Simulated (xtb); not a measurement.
**C3H7BFP (SMILES F[C@@H]1C[C@H]1BP) at GFN1-xTB**

Aim: the vertical ionisation energy of C3H7BFP at GFN1-xTB, from 2 runs. 

Program for the calculation: xtb 6.7.1.

17 further runs of the same task are left out: 17 set aside as unsound or not needed.

**1. Starting point**

The species is C3H7BFP (13 atoms), meant as a singlet with charge 0. As SMILES, `F[C@@H]1C[C@H]1BP`. Geometry: relaxed at GFN2-xTB. This is one conformer, not always the lowest.

Bond lengths: F1–C2 1.362 Å, C2–C3 1.476 Å, C2–C4 1.515 Å, C3–C4 1.527 Å, C4–B5 1.546 Å, B5–P6 1.867 Å, C2–H7 1.082 Å, C3–H8 1.078 Å, C3–H9 1.079 Å, C4–H10 1.087 Å, B5–H11 1.172 Å, P6–H12 1.380 Å, P6–H13 1.381 Å. Some angles: F1–C2–C3 118.5°, F1–C2–C4 117.1°, C3–C2–C4 61.4°, C2–C3–C4 60.6°, C2–C4–C3 58.1°, C2–C4–B5 119.7°, C3–C4–B5 121.7°, C4–B5–P6 120.4°, F1–C2–H7 109.9°, C3–C2–H7 121.9°.

**2. Energy and forces at GFN1-xTB**

The input, input.inp:

```
$chrg 0
$spin 0
$end
```

The input, start.xyz:

```xyz
13

F      0.53836    -0.09463     2.60697
C      0.25029    -0.68989     1.41639
C      1.36165    -0.98736     0.49132
C      0.40121     0.15554     0.16828
B     -0.64480     0.04206    -0.96414
P     -1.10308     1.53916    -1.98208
H     -0.59186    -1.35988     1.53323
H      1.30290    -1.88613    -0.10187
H      2.35927    -0.71605     0.79998
H      0.82058     1.13436     0.38482
H     -1.06780    -1.00884    -1.26589
H     -2.46771     1.36210    -2.08564
H     -1.15901     2.50955    -1.00136
```

Run with:

```sh
$ xtb start.xyz --json --grad --input input.inp --gfn1 | tee start.out
```

Log:

```text
* xtb version 6.7.1
[...]
[WARNING] Please study the warnings concerning your input carefully
-1- prog_main_parseArguments: The use of '--gfn1' is discouraged, please use '--gfn 1' next time
########################################################################
[...]
          :  # basis functions                  44          :
[...]
          :  # electrons                        34          :
[...]
          :  Hamiltonian                  GFN1-xTB          :
[...]
          :  net charge                          0          :
          :  unpaired electrons                  0          :
[...]
   *** convergence criteria satisfied after 10 iterations ***
[...]
         ::                     SUMMARY                     ::
         :::::::::::::::::::::::::::::::::::::::::::::::::::::
         :: total energy             -19.247920096820 Eh    ::
         :: gradient norm              0.024113538689 Eh/a0 ::
         :: HOMO-LUMO gap              3.321010604653 eV    ::
         ::.................................................::
         :: SCC energy               -19.432547488415 Eh    ::
         :: -> electrostatic           0.021101595420 Eh    ::
         :: repulsion energy           0.189182266111 Eh    ::
         :: dispersion energy         -0.004554874516 Eh    ::
         :: halogen bond corr.         0.000000000000 Eh    ::
         :: add. restraining           0.000000000000 Eh    ::
         :: total charge              -0.000000000000 e     ::
         :::::::::::::::::::::::::::::::::::::::::::::::::::::
[...]
        17        2.0000           -0.4036867             -10.9849 (HOMO)
        18                         -0.2816419              -7.6639 (LUMO)
[...]
     #   Z sym  total        # sym  WBO       # sym  WBO       # sym  WBO
 ---------------------------------------------------------------------------
     1   9 F    1.022 --     2 C    0.911
     2   6 C    3.848 --     3 C    1.006     7 H    0.969     1 F    0.911
                             4 C    0.906
     3   6 C    3.951 --     2 C    1.006     8 H    0.979     9 H    0.977
                             4 C    0.906
     4   6 C    3.917 --     5 B    1.079    10 H    0.970     2 C    0.906
                             3 C    0.906
     5   5 B    3.331 --     6 P    1.138     4 C    1.079    11 H    0.955
     6  15 P    3.107 --     5 B    1.138    13 H    0.956    12 H    0.954
     7   1 H    1.015 --     2 C    0.969
     8   1 H    1.007 --     3 C    0.979
     9   1 H    1.003 --     3 C    0.977
    10   1 H    1.004 --     4 C    0.970
[...]
          | TOTAL ENERGY              -19.247920096820 Eh   |
          | GRADIENT NORM               0.024113538689 Eh/α |
          | HOMO-LUMO GAP               3.321010604653 eV   |
           -------------------------------------------------
[...]
```

Standard error:

```text
normal termination of xtb
```

It took 0.042 s on 1 thread of Intel Xeon Platinum 8488C (Sapphire Rapids), shared host.

**3. The doublet cation, same level**

The input, mol.xyz:

```xyz
13

F      0.53836000    -0.09463000     2.60697000
C      0.25029000    -0.68989000     1.41639000
C      1.36165000    -0.98736000     0.49132000
C      0.40121000     0.15554000     0.16828000
B     -0.64480000     0.04206000    -0.96414000
P     -1.10308000     1.53916000    -1.98208000
H     -0.59186000    -1.35988000     1.53323000
H      1.30290000    -1.88613000    -0.10187000
H      2.35927000    -0.71605000     0.79998000
H      0.82058000     1.13436000     0.38482000
H     -1.06780000    -1.00884000    -1.26589000
H     -2.46771000     1.36210000    -2.08564000
H     -1.15901000     2.50955000    -1.00136000
```

Run with:

```sh
$ xtb mol.xyz --grad --chrg 1 --uhf 1 --gfn 1 | tee out.txt
```

Log:

```text
* xtb version 6.7.1
[...]
          :  # basis functions                  44          :
[...]
          :  # electrons                        33          :
[...]
          :  Hamiltonian                  GFN1-xTB          :
[...]
          :  net charge                          1          :
          :  unpaired electrons                  1          :
[...]
   *** convergence criteria satisfied after 16 iterations ***
[...]
         ::                     SUMMARY                     ::
         :::::::::::::::::::::::::::::::::::::::::::::::::::::
         :: total energy             -18.723501063473 Eh    ::
         :: gradient norm              0.060265964796 Eh/a0 ::
         :: HOMO-LUMO gap              3.501794992298 eV    ::
         ::.................................................::
         :: SCC energy               -18.908128455068 Eh    ::
         :: -> electrostatic           0.128679108298 Eh    ::
         :: repulsion energy           0.189182266111 Eh    ::
         :: dispersion energy         -0.004554874516 Eh    ::
         :: halogen bond corr.         0.000000000000 Eh    ::
         :: add. restraining           0.000000000000 Eh    ::
         :: total charge               1.000000000002 e     ::
         :::::::::::::::::::::::::::::::::::::::::::::::::::::
[...]
        17        1.0005           -0.6381562             -17.3651 (HOMO)
        18                         -0.5094676             -13.8633 (LUMO)
[...]
     #   Z sym  total        # sym  WBO       # sym  WBO       # sym  WBO
 ---------------------------------------------------------------------------
     1   9 F    1.137 --     2 C    0.959
     2   6 C    3.860 --     1 F    0.959     7 H    0.954     3 C    0.918
                             4 C    0.884
     3   6 C    3.930 --     8 H    0.970     9 H    0.966     2 C    0.918
                             4 C    0.848
     4   6 C    3.917 --     5 B    1.113    10 H    0.953     2 C    0.884
                             3 C    0.848
     5   5 B    3.183 --     4 C    1.113    11 H    0.910     6 P    0.887
     6  15 P    3.069 --    13 H    0.928    12 H    0.926     5 B    0.887
     7   1 H    1.002 --     2 C    0.954
     8   1 H    0.995 --     3 C    0.970
     9   1 H    0.990 --     3 C    0.966
    10   1 H    0.992 --     4 C    0.953
[...]
          | TOTAL ENERGY              -18.723501063473 Eh   |
          | GRADIENT NORM               0.060265964796 Eh/α |
          | HOMO-LUMO GAP               3.501794992298 eV   |
           -------------------------------------------------
[...]
```

Standard error:

```text
normal termination of xtb
```

Run time: 0.046 s. Hardware: 1 thread of Intel Xeon Platinum 8488C (Sapphire Rapids), shared host.

**4. Outcome**

At GFN1-xTB:

| quantity | value |
| --- | --- |
| singlet C3H7BFP: total energy | -19.24792 Eh |
| singlet C3H7BFP: dipole moment | 1.05 D |
| singlet C3H7BFP: HOMO energy | -10.98 eV |
| singlet C3H7BFP: LUMO energy | -7.66 eV |
| singlet C3H7BFP: HOMO–LUMO gap | 3.32 eV |
| singlet C3H7BFP: dispersion energy | -11.96 kJ/mol |
| singlet C3H7BFP: largest force on an atom | 0.724 eV/Å |
| doublet cation: total energy | -18.72350 Eh |
| doublet cation: HOMO energy (partly filled) | -17.37 eV |
| doublet cation: LUMO energy | -13.86 eV |
| doublet cation: dispersion energy | -11.96 kJ/mol |
| doublet cation: largest force on an atom | 2.131 eV/Å |
| vertical ionisation energy (to the doublet cation) | 14.270 eV |

**Reading.** Removing an electron at fixed nuclei costs 14.27 eV (329 kcal/mol). The largest force (singlet C3H7BFP) is 0.72 eV/Å: the shape isn't a stationary point for this species at this level. xTB total energies overstate such differences by several eV unless an empirical shift is taken off; none is applied here. Mulliken charges (singlet C3H7BFP) run from -0.28 on F1 to +0.24 on C2. Mulliken charges (doublet cation) run from -0.20 on F1 to +0.30 on B5.
